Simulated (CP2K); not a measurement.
# CH3BFNO (SMILES NC1(F)BO1): BLYP-D3(BJ)/DZVP-MOLOPT-SR-GTH (core potential)

Aim: the energy change on altering one bond length of CH3BFNO at BLYP-D3(BJ)/DZVP-MOLOPT-SR-GTH (core potential), from 2 runs. 

Program for the calculation: CP2K 2026.2.

1 further run of the same task is left out (set aside as unsound or not needed).

## Step 1: The system as given

CH3BFNO has 8 atoms, charge 0, and is taken as a singlet. SMILES: `NC1(F)BO1`. The coordinates come from a PBE0-D4/def2-TZVP relaxation. This is one conformer, not always the lowest.

Bond lengths: N1–C2 1.387 Å, C2–F3 1.372 Å, C2–B4 1.510 Å, C2–O5 1.462 Å, B4–O5 1.335 Å, N1–H6 1.009 Å, N1–H7 1.013 Å, B4–H8 1.182 Å. Some angles: N1–C2–F3 113.8°, N1–C2–B4 127.1°, N1–C2–O5 115.3°, F3–C2–B4 118.6°, F3–C2–O5 108.3°, B4–C2–O5 53.3°, C2–B4–O5 61.5°, C2–O5–B4 65.2°, C2–N1–H6 112.2°, C2–N1–H7 112.6°.

## Step 2: A single-point energy at BLYP-D3(BJ)/DZVP-MOLOPT-SR-GTH (core potential)

Input file molecule.inp:

```
&FORCE_EVAL
  METHOD QS
  &DFT
    BASIS_SET_FILE_NAME BASIS_MOLOPT
    POTENTIAL_FILE_NAME GTH_POTENTIALS
    &QS
      METHOD GPW
      EPS_DEFAULT 1.0E-10
    &END
    &MGRID
      CUTOFF 400
      REL_CUTOFF 50
      NGRIDS 4
    &END
    &POISSON
      PERIODIC NONE
      POISSON_SOLVER MULTIPOLE
    &END
    &SCF
      SCF_GUESS ATOMIC
      EPS_SCF 1.0E-06
      MAX_SCF 50
      &OT
        MINIMIZER DIIS
        PRECONDITIONER FULL_SINGLE_INVERSE
      &END
      &OUTER_SCF
        EPS_SCF 1.0E-06
        MAX_SCF 5
      &END
    &END
    &XC
      &XC_FUNCTIONAL BLYP
      &END
      &VDW_POTENTIAL
        POTENTIAL_TYPE PAIR_POTENTIAL
        &PAIR_POTENTIAL
          TYPE DFTD3(BJ)
          PARAMETER_FILE_NAME dftd3.dat
          REFERENCE_FUNCTIONAL BLYP
          R_CUTOFF 15
        &END
      &END
    &END
    &PRINT
      &MOMENTS
        PERIODIC F
        REFERENCE COM
        MAX_MOMENT 1
      &END
      &MO_CUBES
        NLUMO 1
        NHOMO -1
        WRITE_CUBE F
      &END
      &HIRSHFELD OFF
      &END
    &END
  &END
  &SUBSYS
    &CELL
      ABC 9.8 11.3 9.7
      PERIODIC NONE
    &END
    &COORD
      UNIT bohr
      N     -0.8144720     2.1701615     0.3488434
      C      0.1022342    -0.1156512    -0.5472647
      F      0.2307356    -0.2507667    -3.1337328
      B      0.6379715    -2.4702500     0.9733979
      O      2.5452721    -0.8938405     0.4824471
      H     -2.7202608     2.2111685     0.3994881
      H     -0.1422964     3.6690922    -0.6353259
      H      0.3348595    -4.4278173     2.0067002
    &END
    &TOPOLOGY
      &CENTER_COORDINATES
      &END
    &END
    &KIND N
      BASIS_SET DZVP-MOLOPT-SR-GTH-q5
      POTENTIAL GTH-BLYP-q5
    &END
    &KIND C
      BASIS_SET DZVP-MOLOPT-SR-GTH-q4
      POTENTIAL GTH-BLYP-q4
    &END
    &KIND F
      BASIS_SET DZVP-MOLOPT-SR-GTH-q7
      POTENTIAL GTH-BLYP-q7
    &END
    &KIND B
      BASIS_SET DZVP-MOLOPT-SR-GTH-q3
      POTENTIAL GTH-BLYP-q3
    &END
    &KIND O
      BASIS_SET DZVP-MOLOPT-SR-GTH-q6
      POTENTIAL GTH-BLYP-q6
    &END
    &KIND H
      BASIS_SET DZVP-MOLOPT-SR-GTH-q1
      POTENTIAL GTH-BLYP-q1
    &END
  &END
&END

&GLOBAL
  PROJECT molecule
  RUN_TYPE ENERGY
  PRINT_LEVEL MEDIUM
&END
```

Command:

```
OMP_NUM_THREADS=1 cp2k.psmp molecule.inp > molecule.out
```

Log:

```text
CP2K| version string:                                       CP2K version 2026.2
[...]
 GLOBAL| Method name                                                        CP2K
[...]
 GLOBAL| Run type                                                         ENERGY
[...]
 DFT| Spin restricted Kohn-Sham (RKS) calculation                            RKS
 DFT| Multiplicity                                                             1
[...]
 DFT| Charge                                                                   0
[...]
 FUNCTIONAL| BECKE88:
 FUNCTIONAL| LYP:
[...]
 QS| Method:                                                                 GPW
[...]
 QS| Density cutoff [a.u.]:                                                200.0
[...]
 QS| Relative density cutoff [a.u.]:                                        25.0
[...]
                             - Atoms:                                          8
[...]
                             - Spherical basis functions:                     80
[...]
 Number of electrons:                                                         28
[...]
     1 OT DIIS     0.80E-01    0.7     0.13961897       -58.0132521434 -5.80E+01
[...]
    30 OT DIIS     0.80E-01    0.8     0.00000092       -60.4157685604 -1.21E-10
  *** SCF run converged in    30 steps ***
[...]
  Overlap energy of the core charge distribution:               0.00000510811328
  Self energy of the core charge distribution:               -154.86041567591099
  Core Hamiltonian energy:                                     45.31729521688281
  Hartree energy:                                              63.66388155682220
  Exchange-correlation energy:                                -14.52731607447273
  Dispersion energy:                                           -0.00921869181102
  Total energy:                                               -60.41576856037645
[...]
                     Mulliken Population Analysis
 #  Atom  Element  Kind  Atomic population                           Net charge
       1     N        1          5.138987                             -0.138987
       2     C        2          3.822304                              0.177696
       3     F        3          7.191013                             -0.191013
       4     B        4          3.023014                             -0.023014
       5     O        5          6.114377                             -0.114377
       6     H        6          0.888265                              0.111735
       7     H        6          0.883893                              0.116107
       8     H        6          0.938146                              0.061854
 # Total charge                             28.000000                  0.000000
[...]
  Dipole moment [Debye]
    X= -0.1813981E+01 Y=  0.4029142E+00 Z=  0.5636466E+00  Total=      1.9417937
[...]
 HOMO - LUMO gap [eV] :    5.084887
 ENERGY| Total FORCE_EVAL ( QS ) energy [hartree]            -60.415768560376449
[...]
```

It took 25 s on 1 thread of Arm Neoverse V2, shared host; peak memory 0.83 GiB.

## Step 3: The distorted shape, same level

Input file job.inp:

```
&GLOBAL
  PROJECT job
  RUN_TYPE ENERGY
  PRINT_LEVEL MEDIUM
&END GLOBAL

&FORCE_EVAL
  METHOD QS
  &DFT
    BASIS_SET_FILE_NAME BASIS_MOLOPT
    POTENTIAL_FILE_NAME GTH_POTENTIALS
    &QS
      METHOD GPW
      EPS_DEFAULT 1.0E-10
    &END QS
    &MGRID
      CUTOFF 400
      REL_CUTOFF 50
      NGRIDS 4
    &END MGRID
    &POISSON
      PERIODIC NONE
      POISSON_SOLVER MULTIPOLE
    &END POISSON
    &SCF
      SCF_GUESS ATOMIC
      EPS_SCF 1.0E-06
      MAX_SCF 100
      ADDED_MOS 10
      &DIAGONALIZATION
        ALGORITHM STANDARD
      &END DIAGONALIZATION
      &MIXING
        METHOD BROYDEN_MIXING
        ALPHA 0.3
        NBUFFER 8
      &END MIXING
    &END SCF
    &XC
      &XC_FUNCTIONAL BLYP
      &END XC_FUNCTIONAL
      &VDW_POTENTIAL
        POTENTIAL_TYPE PAIR_POTENTIAL
        &PAIR_POTENTIAL
          TYPE DFTD3(BJ)
          PARAMETER_FILE_NAME dftd3.dat
          REFERENCE_FUNCTIONAL BLYP
          R_CUTOFF 15
        &END PAIR_POTENTIAL
      &END VDW_POTENTIAL
    &END XC
    &PRINT
      &MOMENTS
        PERIODIC F
        REFERENCE COM
        MAX_MOMENT 1
      &END MOMENTS
      &MO ON
        ENERGIES T
        OCCUPATION_NUMBERS T
        NDIGITS 6
        &EACH
          QS_SCF 0
        &END EACH
        ADD_LAST NUMERIC
      &END MO
      &HIRSHFELD OFF
      &END HIRSHFELD
    &END PRINT
  &END DFT
  &SUBSYS
    &CELL
      ABC 9.9 11.5 9.7
      PERIODIC NONE
    &END CELL
    &COORD
      N     -0.503778     1.329872     0.255742
      C      0.054100    -0.061200    -0.289600
      F      0.122100    -0.132700    -1.658300
      B      0.337600    -1.307200     0.515100
      O      1.346900    -0.473000     0.255300
      H     -1.512278     1.351572     0.282542
      H     -0.148078     2.123072    -0.265058
      H      0.177200    -2.343100     1.061900
    &END COORD
    &TOPOLOGY
      &CENTER_COORDINATES
      &END CENTER_COORDINATES
    &END TOPOLOGY
    &KIND N
      BASIS_SET DZVP-MOLOPT-SR-GTH-q5
      POTENTIAL GTH-BLYP-q5
    &END KIND
    &KIND C
      BASIS_SET DZVP-MOLOPT-SR-GTH-q4
      POTENTIAL GTH-BLYP-q4
    &END KIND
    &KIND F
      BASIS_SET DZVP-MOLOPT-SR-GTH-q7
      POTENTIAL GTH-BLYP-q7
    &END KIND
    &KIND B
      BASIS_SET DZVP-MOLOPT-SR-GTH-q3
      POTENTIAL GTH-BLYP-q3
    &END KIND
    &KIND O
      BASIS_SET DZVP-MOLOPT-SR-GTH-q6
      POTENTIAL GTH-BLYP-q6
    &END KIND
    &KIND H
      BASIS_SET DZVP-MOLOPT-SR-GTH-q1
      POTENTIAL GTH-BLYP-q1
    &END KIND
  &END SUBSYS
&END FORCE_EVAL
```

Command:

```
OMP_NUM_THREADS=1 cp2k.psmp -i job.inp > job.out 2>&1
```

Log:

```text
CP2K| version string:                                       CP2K version 2026.2
[...]
 GLOBAL| Method name                                                        CP2K
[...]
 GLOBAL| Run type                                                         ENERGY
[...]
 DFT| Spin restricted Kohn-Sham (RKS) calculation                            RKS
 DFT| Multiplicity                                                             1
[...]
 DFT| Charge                                                                   0
[...]
 FUNCTIONAL| BECKE88:
 FUNCTIONAL| LYP:
[...]
 QS| Method:                                                                 GPW
[...]
 QS| Density cutoff [a.u.]:                                                200.0
[...]
 QS| Relative density cutoff [a.u.]:                                        25.0
[...]
                             - Atoms:                                          8
[...]
                             - Spherical basis functions:                     80
[...]
 Number of electrons:                                                         28
[...]
     1 NoMix/Diag. 0.30E+00    0.8     1.13147248       -59.9829639707 -6.00E+01
[...]
    38 Broy./Diag. 0.30E+00    1.1     0.00000034       -60.4041923402  2.45E-06
  *** SCF run converged in    38 steps ***
[...]
  Overlap energy of the core charge distribution:               0.00000508712389
  Self energy of the core charge distribution:               -154.86041567591099
  Core Hamiltonian energy:                                     44.99639265856229
  Hartree energy:                                              63.90924155885750
  Exchange-correlation energy:                                -14.44049935594029
  Dispersion energy:                                           -0.00891661288294
  Total energy:                                               -60.40419234019053
[...]
                     Mulliken Population Analysis
 #  Atom  Element  Kind  Atomic population                           Net charge
       1     N        1          5.212945                             -0.212945
       2     C        2          3.788880                              0.211120
       3     F        3          7.172638                             -0.172638
       4     B        4          3.011732                             -0.011732
       5     O        5          6.098775                             -0.098775
       6     H        6          0.891651                              0.108349
       7     H        6          0.886556                              0.113444
       8     H        6          0.936823                              0.063177
 # Total charge                             28.000000                 -0.000000
[...]
  Dipole moment [Debye]
    X= -0.1544719E+01 Y= -0.6543093E-01 Z=  0.3933540E+00  Total=      1.5953579
 ENERGY| Total FORCE_EVAL ( QS ) energy [hartree]            -60.404192340190534
[...]
```

It took 41 s on 1 thread of Arm Neoverse V2, shared host; peak memory 1.5 GiB.

## Step 4: What came out

Level: BLYP-D3(BJ)/DZVP-MOLOPT-SR-GTH (core potential).

| quantity | value |
| --- | --- |
| first shape: total energy | -60.41577 Eh |
| first shape: dipole moment | 1.94 D |
| first shape: HOMO energy | -6.50 eV |
| first shape: LUMO energy | -1.42 eV |
| first shape: HOMO–LUMO gap | 5.08 eV |
| first shape: dispersion energy | -24.20 kJ/mol |
| distorted shape: total energy | -60.40419 Eh |
| distorted shape: dipole moment | 1.60 D |
| distorted shape: HOMO energy | -6.22 eV |
| distorted shape: LUMO energy | -1.66 eV |
| distorted shape: HOMO–LUMO gap | 4.56 eV |
| distorted shape: dispersion energy | -23.41 kJ/mol |
| energy change with the N1–C2 bond stretched from 1.387 to 1.595 Å | 0.315 eV |

In words: With the N1–C2 bond stretched from 1.387 to 1.595 Å the energy rises by 0.32 eV (7.3 kcal/mol). The first shape isn't relaxed at this level, so the change isn't measured from a minimum.
